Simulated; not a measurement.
# Si2SnB3: a trial structure relaxed

Aim: relax a trial structure of Si2SnB3 and see where it ends.

Program: an electronic-structure code. Level of theory: DFT PBE, scalar-relativistic, plane waves, PAW. These are calculated values, not measurements.

**1. The structure to begin with**

Symmetry: I4/mmm, No. 139, tetragonal system. Conventional cell: a = 4.287 Å, b = 4.287 Å, c = 6.313 Å, α = 90.00°, β = 90.00°, γ = 90.00°. Si (site symmetry mmm) is surrounded by 4 B at 1.58 to 2.14 Å and 2 Sn at 2.14 Å. Around Sn (site symmetry 4/mmm) lie 4 Si at 2.14 Å. B (site symmetry -4m2) is surrounded by 2 Si at 1.58 Å. B (site symmetry 4/mmm) is surrounded by 4 Si at 2.14 Å.

Coordinates:

```
CELL_PARAMETERS angstrom
-2.14344 2.14344 3.15656
2.14344 -2.14344 3.15656
2.14344 2.14344 -3.15656
ATOMIC_POSITIONS crystal
Si 0.50000 0.00000 0.50000
Si 0.00000 0.50000 0.50000
Sn 0.00000 0.00000 0.00000
B 0.75000 0.25000 0.50000
B 0.25000 0.75000 0.50000
B 0.50000 0.50000 0.00000
```

The cell is invented: random cell by space group and Wyckoff sites (I4/mmm, No. 139). Lengths come from tabulated atomic sizes and are only a guess.

**2. Probe: one point on a coarse mesh**

Contents of input.yaml:

```yaml
crystal:
  lattice:
    - [-2.14344197, 2.14344197, 3.15655695]
    - [2.14344197, -2.14344197, 3.15655695]
    - [2.14344197, 2.14344197, -3.15655695]
  atoms:
    - { symbol: Si, position: [0.5, 0.0, 0.5] }
    - { symbol: Si, position: [0.0, 0.5, 0.5] }
    - { symbol: Sn, position: [0.0, 0.0, 0.0] }
    - { symbol: B, position: [0.75, 0.25, 0.5] }
    - { symbol: B, position: [0.25, 0.75, 0.5] }
    - { symbol: B, position: [0.5, 0.5, 0.0] }
basis:
  ecutwfc: 420
kpoints:
  mp_grid: { grid: [6, 6, 6] }
hamiltonian:
  xc: pbe
scf:
  occupations: { method: gaussian, width: 0.1 }
  lower_state_search: "off"
output:
  forces: true
  stress: true
  eigenvalues: true
```

Launch:

```sh
> dft run input.yaml --threads 1 --pin off --max-ram 2560MiB --backend cpu --events-out ev --progress --plain --runs-dir out
```

Output (excerpt; [...] marks lines left out):

```text
[...]
SCF converged after 7 iterations
Free energy (F): -7742.008347 eV
[...]
E sigma→0 (E₀):  -7742.002131 eV
Entropy (-TS):   -0.012430 eV (-2.072 meV/atom)
Fermi energy:    14.585592 eV
[...]
--- Forces (eV/Å), atoms counted from 1 ---
  atom   1  Si    -0.00000000     0.00000000    -0.00000000
  atom   2  Si    -0.00000000     0.00000000     0.00000000
  atom   3  Sn     0.00000000     0.00000000    -0.00000000
  atom   4  B      0.00000000    -0.00000000     0.00000000
  atom   5  B     -0.00000000    -0.00000000     0.00000000
  atom   6  B      0.00000000     0.00000000    -0.00000000
[...]
--- Stress (GPa, compression-positive) ---
      115.205006       0.000000       0.000000
        0.000000     115.205006       0.000000
        0.000000       0.000000     203.872573
  P = ⅓ Tr σ = 144.7609 GPa (1447.609 kbar)
--- Band table (eV; the first three rows and the last of 30) ---
  k-point 0: bands = ["-8.9550", "-8.4177", "-8.2944", "-8.1543", "-8.1543", "-1.9073", "6.4997", "7.1532", "7.8177", "7.8177", "8.5570", "9.7288", "10.9663", "10.9663", "11.3973", "11.3973", "12.4118", "13.3792", "17.4359", "18.1343", "20.6776", "21.3450"]
[...]
```

Wall time 1.3 s (1 thread of AMD EPYC 9R45 (Zen 5), shared host); peak memory 0.37 GiB.

The probe gives pressure 144.8 GPa, largest force 0.00 eV/Å, gap on this mesh none (metal). A cheap, loose relaxation comes first.

**3. Coarse relaxation**

Changes to input.yaml since step 2:

```diff
@@ -25 +25,6 @@
   eigenvalues: true
+relax:
+  adjacent_minimum: "off"
+  f_tol: 0.04
+  max_steps: 70
+  cell: { stress_tol: 0.4 }
```

Launch:

```sh
> dft run input.yaml --threads 1 --pin off --max-ram 2560MiB --backend cpu --events-out ev --progress --plain --runs-dir out
```

Output:

```text
Warning: RAYON_NUM_THREADS=1 ignored (pool sized by the plan → 1); use --threads N
Engine: dft, x86_64-unknown-linux-gnu
Pseudopotentials: kind: paw
Pseudopotential: Si, paw, valence charge 4, recommended cutoff 420 eV (normal), Si.paw
Pseudopotential: Sn, paw, valence charge 14, recommended cutoff 420 eV (normal), Sn.paw
Pseudopotential: B, paw, valence charge 3, recommended cutoff 420 eV (normal), B.paw
Functional definition: PBE
  parameter kappa = 0.804
  parameter beta = 0.06672455060314922
  exchange = pbe_x(kappa = kappa, mu = beta*pi^2/3)
  correlation = pbe_c(beta = beta)
Crystal: 6 atoms, lattice volume = 58.009 Å³
Basis set: ecut = 420 eV, 1131 PW (Γ), exchange–correlation on 60×60×60 points (8 copies of the dense FFT grid, shifted against one another)
Bands: 22, of which v1, the nominal top of the filled ones, is band 16 counted from 1 (15 counted from 0)
Symmetry: 16 space group operations
Space group: I4/mmm (ITA 139), of the structure as read, at distance tolerance 3.9e-5 Å
k-points: 30 of 216
Non-local potential: Si, projectors of the file, l = 0: 2, l = 1: 2, l = 2: 2
Non-local potential: Sn, projectors of the file, l = 0: 2, l = 1: 2, l = 2: 2, l = 3: 2
Non-local potential: B, projectors of the file, l = 0: 2, l = 1: 2, l = 2: 1
PAW form: soft (Blöchl's): semilocal exchange-correlation on the pseudo side does not see the compensation charge
PAW one-centre angular grid: Si, 110 points (default); XC on 64 Gauss nodes
PAW one-centre angular grid: Sn, 590 points (default); XC on 64 Gauss nodes
PAW one-centre angular grid: B, 110 points (default); XC on 64 Gauss nodes
Initial density: superposition of atomic densities (neutral atoms: chi_scale 0, normalization atom), corrected by the library's trained network
Initial wavefunctions: pseudopotential atomic-orbital guess
Functional: x = pbe(κ = 0.804, μ = 0.2195149727645171), c = pbe(β = 0.06672455060314922)
SCF iter   1: F=—  HF=-7742.035232 eV  |F-HF|=—  |Δ(HF+E_count)|=         —  Δρ=1.14e-2  dr2=1.09e-1  ethr=1.77e-3  ⟨swp⟩=7.8  Hψ=4066  notcnv=0
preconditioner: auto → Kerker (q_TF=auto, 2.458 Å⁻¹)  [metal: Δε(μ)=0.066 eV  Ē_g=15.165 eV  σ=0.100 eV  W_gap=0.34  n_scr=14 (ndim 8)  ℏωp=27.1 eV  f_vac=0.000  D(μ)=1.98/eV (n_scr^D=14)]
SCF iter   2: F=—  HF=-7742.012234 eV  |F-HF|=—  |Δ(HF+E_count)|=   2.30e-2  Δρ=5.05e-3  dr2=1.60e-2  ethr=3.51e-4  ⟨swp⟩=1.8  Hψ=948  notcnv=0  defer=5
SCF iter   3: F=—  HF=-7742.008627 eV  |F-HF|=—  |Δ(HF+E_count)|=   3.61e-3  Δρ=1.51e-3  dr2=1.31e-3  ethr=5.15e-5  ⟨swp⟩=2.7  Hψ=887  notcnv=0  defer=5
SCF iter   4: F=—  HF=-7742.008354 eV  |F-HF|=—  |Δ(HF+E_count)|=   2.74e-4  Δρ=2.63e-4  dr2=5.32e-5  ethr=4.23e-6  ⟨swp⟩=2.4  Hψ=924  notcnv=0  defer=5
SCF iter   5: F=—  HF=-7742.008347 eV  |F-HF|=—  |Δ(HF+E_count)|=   6.34e-6  Δρ=1.05e-4  dr2=5.72e-6  ethr=1.72e-7  ⟨swp⟩=2.1  Hψ=1077  notcnv=0  defer=5
SCF iter   6: F=—  HF=-7742.008347 eV  |F-HF|=—  |Δ(HF+E_count)|=   8.62e-7  Δρ=2.27e-5  dr2=2.97e-7  ethr=1.85e-8  ⟨swp⟩=2.1  Hψ=1048  notcnv=0  defer=5
SCF iter   7: F=-7742.008347 eV  HF=-7742.008347 eV  |F-HF|=1.12e-8  |Δ(HF+E_count)|=   3.51e-8  Δρ=5.84e-6  dr2=2.03e-8  ethr=3.23e-10  ⟨swp⟩=9.4  Hψ=3330  notcnv=0
SCF 1 converged in 7 iterations: F = -7742.008347 eV  dr2 = 2.03e-8
relax step   1: F+E_penalty+E_count = -7742.00834665 eV  Δ(F+E_penalty+E_count) = +0.000e0 eV  max|allowed force component| = 2.891e-19 eV/Å  Δτ_max = 0.0000 Å  P = +144.761 GPa  Ω = 58.009 Å³  (7 SCF iters, dr2 threshold 1.00e-7 eV, accepted)
Crystal: 6 atoms, lattice volume = 66.661 Å³
Basis set: ecut = 420 eV, 1299 PW (Γ), exchange–correlation on 60×60×60 points (8 copies of the dense FFT grid, shifted against one another)
Initial density: handed on by an earlier stage of this run
Initial wavefunctions: those handed on with the density
iter 1 solved again at ethr=2.88e-3 eV; its pass at ethr=3.10e-3 eV (dr2=8.94e-1 eV) is discarded
SCF iter   1: F=—  HF=-7748.350069 eV  |F-HF|=—  |Δ(HF+E_count)|=         —  Δρ=2.76e-2  dr2=9.00e-1  ethr=2.88e-3  ⟨swp⟩=1.0  Hψ=4612  notcnv=0
preconditioner: auto → Kerker (q_TF=auto, 2.401 Å⁻¹)  [metal: Δε(μ)=0.066 eV  Ē_g=14.687 eV  σ=0.100 eV  W_gap=0.33  n_scr=14 (ndim 8)  ℏωp=25.3 eV  f_vac=0.000  D(μ)=2.45/eV (n_scr^D=14)]
SCF iter   2: F=—  HF=-7748.118167 eV  |F-HF|=—  |Δ(HF+E_count)|=   2.32e-1  Δρ=1.33e-2  dr2=2.10e-1  ethr=2.88e-3  ⟨swp⟩=2.1  Hψ=868  notcnv=0
SCF iter   3: F=—  HF=-7748.055010 eV  |F-HF|=—  |Δ(HF+E_count)|=   6.32e-2  Δρ=2.94e-3  dr2=9.74e-3  ethr=6.78e-4  ⟨swp⟩=2.1  Hψ=1206  notcnv=0  defer=35
SCF iter   4: F=—  HF=-7748.053225 eV  |F-HF|=—  |Δ(HF+E_count)|=   1.78e-3  Δρ=8.89e-4  dr2=7.42e-4  ethr=3.14e-5  ⟨swp⟩=2.4  Hψ=965  notcnv=0  defer=36
SCF iter   5: F=—  HF=-7748.053208 eV  |F-HF|=—  |Δ(HF+E_count)|=   1.74e-5  Δρ=1.87e-4  dr2=2.88e-5  ethr=2.39e-6  ⟨swp⟩=2.4  Hψ=981  notcnv=0  defer=36
SCF iter   6: F=—  HF=-7748.053239 eV  |F-HF|=—  |Δ(HF+E_count)|=   3.12e-5  Δρ=5.02e-5  dr2=1.27e-6  ethr=9.28e-8  ⟨swp⟩=2.0  Hψ=1041  notcnv=0  defer=36
SCF iter   7: F=-7748.053239 eV  HF=-7748.053239 eV  |F-HF|=9.21e-8  |Δ(HF+E_count)|=   2.44e-7  Δρ=1.29e-5  dr2=1.41e-7  ethr=1.94e-9  ⟨swp⟩=9.7  Hψ=3425  notcnv=0
SCF 2 converged in 7 iterations: F = -7748.053239 eV  dr2 = 1.41e-7
relax step   2: F+E_penalty+E_count = -7748.05323885 eV  Δ(F+E_penalty+E_count) = -6.045e0 eV  max|allowed force component| = 1.012e-17 eV/Å  Δτ_max = 0.0000 Å  P = +83.370 GPa  Ω = 66.661 Å³  energy of the carried Pulay correction = -1.100e-2 eV  (7 SCF iters, dr2 threshold 6.00e-7 eV, accepted)
Crystal: 6 atoms, lattice volume = 74.360 Å³
Basis set: ecut = 420 eV, 1451 PW (Γ), exchange–correlation on 60×60×60 points (8 copies of the dense FFT grid, shifted against one another)
iter 1 solved again at ethr=2.20e-3 eV; its pass at ethr=3.10e-3 eV (dr2=6.81e-1 eV) is discarded
SCF iter   1: F=—  HF=-7751.496496 eV  |F-HF|=—  |Δ(HF+E_count)|=         —  Δρ=2.21e-2  dr2=6.88e-1  ethr=2.20e-3  ⟨swp⟩=1.0  Hψ=4355  notcnv=0
preconditioner: auto → none  [insulator: Δε(μ)=0.099 eV  Ē_g=14.050 eV  σ=0.100 eV  W_gap=0.52  n_scr=14 (ndim 8)  ℏωp=24.0 eV  f_vac=0.000  D(μ)=1.68/eV (n_scr^D=14)  ε∞_Penn≈3.9]
SCF iter   2: F=—  HF=-7751.313815 eV  |F-HF|=—  |Δ(HF+E_count)|=   1.83e-1  Δρ=8.49e-3  dr2=9.81e-2  ethr=2.20e-3  ⟨swp⟩=2.4  Hψ=982  notcnv=0
SCF iter   3: F=—  HF=-7751.287239 eV  |F-HF|=—  |Δ(HF+E_count)|=   2.66e-2  Δρ=1.13e-3  dr2=5.95e-4  ethr=3.16e-4  ⟨swp⟩=2.1  Hψ=1206  notcnv=0  defer=32
SCF iter   4: F=—  HF=-7751.287592 eV  |F-HF|=—  |Δ(HF+E_count)|=   3.53e-4  Δρ=3.89e-4  dr2=6.19e-5  ethr=1.92e-6  ⟨swp⟩=2.0  Hψ=1099  notcnv=0  defer=32
SCF iter   5: F=—  HF=-7751.287646 eV  |F-HF|=—  |Δ(HF+E_count)|=   5.47e-5  Δρ=7.39e-5  dr2=4.44e-6  ethr=2.00e-7  ⟨swp⟩=2.0  Hψ=1081  notcnv=0  defer=32
SCF iter   6: F=-7751.287647 eV  HF=-7751.287647 eV  |F-HF|=1.17e-7  |Δ(HF+E_count)|=   5.26e-7  Δρ=1.65e-5  dr2=2.71e-7  ethr=1.94e-9  ⟨swp⟩=9.7  Hψ=3690  notcnv=0
SCF 3 converged in 6 iterations: F = -7751.287647 eV  dr2 = 2.71e-7
relax step   3: F+E_penalty+E_count = -7751.28764661 eV  Δ(F+E_penalty+E_count) = -3.234e0 eV  max|allowed force component| = 2.891e-18 eV/Å  Δτ_max = 0.0000 Å  P = +48.009 GPa  Ω = 74.360 Å³  energy of the carried Pulay correction = -1.949e-2 eV  (6 SCF iters, dr2 threshold 6.00e-7 eV, accepted)
[... from here on, the SCF cycles and remarks between the steps are left out ...]
relax step   4: F+E_penalty+E_count = -7753.27421808 eV  Δ(F+E_penalty+E_count) = -1.987e0 eV  max|allowed force component| = 9.830e-18 eV/Å  Δτ_max = 0.0000 Å  P = +22.231 GPa  Ω = 83.586 Å³  energy of the carried Pulay correction = -2.852e-2 eV  (7 SCF iters, dr2 threshold 6.00e-7 eV, accepted)
relax step   5: F+E_penalty+E_count = -7754.11463720 eV  Δ(F+E_penalty+E_count) = -8.404e-1 eV  max|allowed force component| = 6.939e-18 eV/Å  Δτ_max = 0.0000 Å  P = +5.570 GPa  Ω = 94.186 Å³  energy of the carried Pulay correction = -3.773e-2 eV  (7 SCF iters, dr2 threshold 6.00e-7 eV, accepted)
relax step   6: F+E_penalty+E_count = -7754.19059659 eV  Δ(F+E_penalty+E_count) = -7.596e-2 eV  max|allowed force component| = 5.782e-18 eV/Å  Δτ_max = 0.0000 Å  P = -0.912 GPa  Ω = 100.140 Å³  energy of the carried Pulay correction = -4.239e-2 eV  (7 SCF iters, dr2 threshold 6.00e-7 eV, accepted)
relax step   7: F+E_penalty+E_count = -7754.19401807 eV  Δ(F+E_penalty+E_count) = -3.421e-3 eV  max|allowed force component| = 5.782e-18 eV/Å  Δτ_max = 0.0000 Å  P = +0.008 GPa  Ω = 99.348 Å³  energy of the carried Pulay correction = -4.181e-2 eV  (5 SCF iters, dr2 threshold 6.00e-7 eV, accepted)
relax step   8: F+E_penalty+E_count = -7754.42700023 eV  Δ(F+E_penalty+E_count) = -2.330e-1 eV  max|allowed force component| = 5.782e-18 eV/Å  Δτ_max = 0.0000 Å  P = +2.087 GPa  Ω = 99.348 Å³  stress off target by 2.17e0 GPa  SCF on the basis re-selected at this cell (its energy is not comparable with the rows above)  (7 SCF iters)
relax step   9: F+E_penalty+E_count = -7754.44634469 eV  Δ(F+E_penalty+E_count) = -1.934e-2 eV  max|allowed force component| = 8.674e-19 eV/Å  Δτ_max = 0.0000 Å  P = +0.327 GPa  Ω = 101.967 Å³  energy of the carried Pulay correction = -1.360e-3 eV  (6 SCF iters, dr2 threshold 6.00e-7 eV, accepted)
relax step  10: F+E_penalty+E_count = -7754.44713731 eV  Δ(F+E_penalty+E_count) = -7.926e-4 eV  max|allowed force component| = 1.352e-17 eV/Å  Δτ_max = 0.0000 Å  P = -0.012 GPa  Ω = 102.707 Å³  energy of the carried Pulay correction = -1.787e-3 eV  (5 SCF iters, dr2 threshold 5.18e-7 eV, accepted)
iter 1 solved again at ethr=8.09e-7 eV; its pass at ethr=3.10e-3 eV (dr2=2.51e-4 eV) is discarded
SCF iter   1: F=—  HF=-7754.448864 eV  |F-HF|=—  |Δ(HF+E_count)|=         —  Δρ=4.37e-5  dr2=2.65e-7  ethr=8.09e-7  ⟨swp⟩=3.1  Hψ=5230  notcnv=0
eigensolver tolerance schedule: the retry pair's looser diagonalisation over-reported the residual by 945.38 of it (diagonalisation noise at 0.33 of the residual, at the tolerance the schedule requests for it); recorded, not acted on — ethr = c·dr2/N_el stays at c = 1.0e-1
preconditioner: auto → Kerker (q_TF=auto, 2.235 Å⁻¹)  [metal: Δε(μ)=0.056 eV  Ē_g=7.163 eV  σ=0.100 eV  W_gap=0.31  n_scr=14 (ndim 8)  ℏωp=16.8 eV  f_vac=0.000  D(μ)=2.21/eV (n_scr^D=14)]
SCF iter   2: F=—  HF=-7754.448857 eV  |F-HF|=—  |Δ(HF+E_count)|=   6.92e-6  Δρ=2.31e-5  dr2=7.39e-8  ethr=8.55e-10  ⟨swp⟩=2.9  Hψ=1265  notcnv=0
SCF iter   3: F=—  HF=-7754.448858 eV  |F-HF|=—  |Δ(HF+E_count)|=   8.40e-7  Δρ=5.23e-6  dr2=7.04e-9  ethr=2.38e-10  ⟨swp⟩=2.0  Hψ=980  notcnv=0
SCF iter   4: F=-7754.448858 eV  HF=-7754.448858 eV  |F-HF|=2.98e-10  |Δ(HF+E_count)|=   4.05e-8  Δρ=7.33e-7  dr2=9.52e-10  ethr=1.24e-11  ⟨swp⟩=6.1  Hψ=2674  notcnv=0
SCF 11 converged in 4 iterations: F = -7754.448858 eV  dr2 = 9.52e-10
relax step  11: F+E_penalty+E_count = -7754.44885777 eV  Δ(F+E_penalty+E_count) = -1.720e-3 eV  max|allowed force component| = 1.301e-18 eV/Å  Δτ_max = 0.0000 Å  P = -0.016 GPa  Ω = 102.707 Å³  stress off target by 7.16e-2 GPa  SCF on the basis re-selected at this cell (its energy is not comparable with the rows above)  (4 SCF iters)
basis re-selected at this cell: Δ(F+E_penalty+E_count) = -1.720e-3 eV, ΔP = -0.004 GPa vs the last step (what re-selecting the basis moved, of the pressure what is left beyond the Pulay correction that the steps carried, after the strain that the cell walked since its last selection, with what the two solves' SCF thresholds leave and, on support functions, any second-order correction that the steps lacked; it is no measure of the basis error at this ecutwfc). This SCF's stress stands 7.16e-2 GPa from its target on what of the cell is left free (relax.cell.stress_tol is 4.00e-1 GPa) and its largest allowed force component is 1.30e-18 eV/Å (relax.f_tol is 4.00e-2 eV/Å): within both
SCF converged after 4 iterations
Free energy (F): -7754.448858 eV
Harris-Foulkes:  -7754.448858 eV  (|F-HF|=2.98e-10)
Internal energy: -7754.437786 eV  (E = F + TS)
E sigma→0 (E₀):  -7754.443322 eV
Entropy (-TS):   -0.011071 eV (-1.845 meV/atom)
Fermi energy:    6.809791 eV
--- Per-component energies (eV) ---
  E_band       = -111.022964
  E_kinetic    = 389.969234
  E_local      = -1367.202576  (includes V_loc(G=0)·N_el)
  E_nonlocal   = 60.653818
  E_hartree    = 733.053828
  E_xc         = -581.425150
  E_vxc        = -293.505296  (∫ρ·V_xc dr)
  E_paw        = -5396.763531  (= ΣΔE_a)
  E_vpaw       = -367.046247  (= ΣTr[D̂ρ^β])
  E_aug_tail   = 0.000006  (compensation charges beyond the density's cutoff)
  E_ewald      = -1592.723418
  E_smearing   = -0.011071  (= −TS)
  E_closure    = -0.000000  (closes the sum)
  Σ components = -7754.448858   (vs F -7754.448858, Δ=0.00e0)
--- Forces (eV/Å), atoms counted from 1 ---
  atom   1  Si     0.00000000     0.00000000     0.00000000
  atom   2  Si    -0.00000000     0.00000000     0.00000000
  atom   3  Sn     0.00000000     0.00000000     0.00000000
  atom   4  B      0.00000000    -0.00000000     0.00000000
  atom   5  B      0.00000000    -0.00000000     0.00000000
  atom   6  B      0.00000000     0.00000000    -0.00000000
  max |Σ_I F_I| component: 2.60e-18 eV/Å
--- Stress (GPa, compression-positive) ---
        0.012068      -0.000000       0.000000
       -0.000000       0.012068       0.000000
        0.000000       0.000000      -0.071606
  P = ⅓ Tr σ = -0.0158 GPa (-0.158 kbar)
--- Band table (eV; the first three rows and the last of 30) ---
  k-point 0: bands = ["-14.8282", "-14.8095", "-14.7503", "-14.7503", "-14.7097", "-5.3261", "-1.0324", "-0.1792", "1.7690", "2.3454", "2.6132", "2.6132", "2.9310", "4.4779", "4.4779", "5.6357", "5.6357", "6.7797", "7.7981", "10.2423", "10.5147", "10.9481"]
  k-point 1: bands = ["-14.8253", "-14.8085", "-14.7507", "-14.7500", "-14.7100", "-5.0766", "-1.4807", "-0.3283", "0.5516", "1.8291", "2.4719", "3.5445", "4.2308", "4.7294", "4.7595", "4.8843", "6.1531", "8.0520", "8.2911", "9.9196", "10.1960", "10.4534"]
  k-point 2: bands = ["-14.8194", "-14.8065", "-14.7515", "-14.7494", "-14.7105", "-4.3799", "-2.1004", "-0.9122", "-0.5875", "0.5634", "2.7599", "3.9034", "5.3019", "5.4528", "5.8072", "6.6377", "7.3412", "8.4931", "8.9286", "9.1008", "9.7000", "10.1365"]
  k-point 29: bands = ["-14.8300", "-14.8108", "-14.7487", "-14.7487", "-14.7091", "-4.0953", "-2.5724", "-1.6083", "1.0829", "1.3611", "1.3611", "3.1763", "4.3678", "5.8898", "5.8898", "7.7369", "7.7369", "7.8153", "8.5612", "9.8830", "9.8830", "10.0282"]
--- Relaxed structure (9 steps of the walk, 9 accepted, 2 SCFs on fresh bases) ---
  F+E_penalty+E_count = -7754.44885777 eV   max|allowed force component| = 1.301e-18 eV/Å   (the final SCF, on the basis selected at the relaxed cell)
  cell:  # Å, volume = 102.7074 Å³
    - [-2.604507170102006, 2.604507170102006, 3.785217010420851]
    - [2.604507170102006, -2.604507170102006, 3.785217010420851]
    - [2.604507170102006, 2.604507170102006, -3.785217010420851]
  atoms:
    - { symbol: Si, position: [0.5, 2.0096578487114312e-35, 0.5] }
    - { symbol: Si, position: [-2.031223174060337e-35, 0.5, 0.5] }
    - { symbol: Sn, position: [-7.207306723038497e-35, -5.414357383575701e-35, -1.2041716852476876e-34] }
    - { symbol: B, position: [0.7500000000000001, 0.24999999999999994, 0.5000000000000001] }
    - { symbol: B, position: [0.24999999999999994, 0.7500000000000001, 0.5000000000000001] }
    - { symbol: B, position: [0.5, 0.5, -5.723983454043538e-35] }
```

Wall time 16 s (1 thread of AMD EPYC 9R45 (Zen 5), shared host); peak memory 0.44 GiB.

Step by step:

```
step  energy from step 1 (eV/cell)  largest force component (eV/Å)  pressure (GPa)  volume (Å³)
   1                        0.0000                          0.0000          144.76        58.01
   2                       -6.0449                          0.0000           83.37        66.66
   3                       -9.2793                          0.0000           48.01        74.36
   4                      -11.2659                          0.0000           22.23        83.59
   5                      -12.1063                          0.0000            5.57        94.19
   6                      -12.1822                          0.0000           -0.91       100.14
   7                      -12.1857                          0.0000            0.01        99.35
   8                      -12.4187                          0.0000            2.09        99.35
   9                      -12.4380                          0.0000            0.33       101.97
  10                      -12.4388                          0.0000           -0.01       102.71
  11                      -12.4405                          0.0000           -0.02       102.71
```

Step 1 is the start. Steps 8, 11 each repeat the geometry before them on a plane-wave basis chosen anew, so the energy can jump there without any move.

Lengths and angles in the start's conventional setting:

|  | before | after | change |
| --- | --- | --- | --- |
| a (Å) | 4.287 | 5.209 | +21.5 % |
| b (Å) | 4.287 | 5.209 | +21.5 % |
| c (Å) | 6.313 | 7.570 | +19.9 % |
| volume (Å³/atom) | 9.67 | 17.12 | +77.1 % |
| shortest distance (Å) | 1.578 | 1.893 | +19.9 % |
| space group (0.01 Å) | I4/mmm | I4/mmm | same |

Forces and stress were held to the start's 16 operations: a distortion of lower symmetry was not tested.

[end of part 1 of 2]
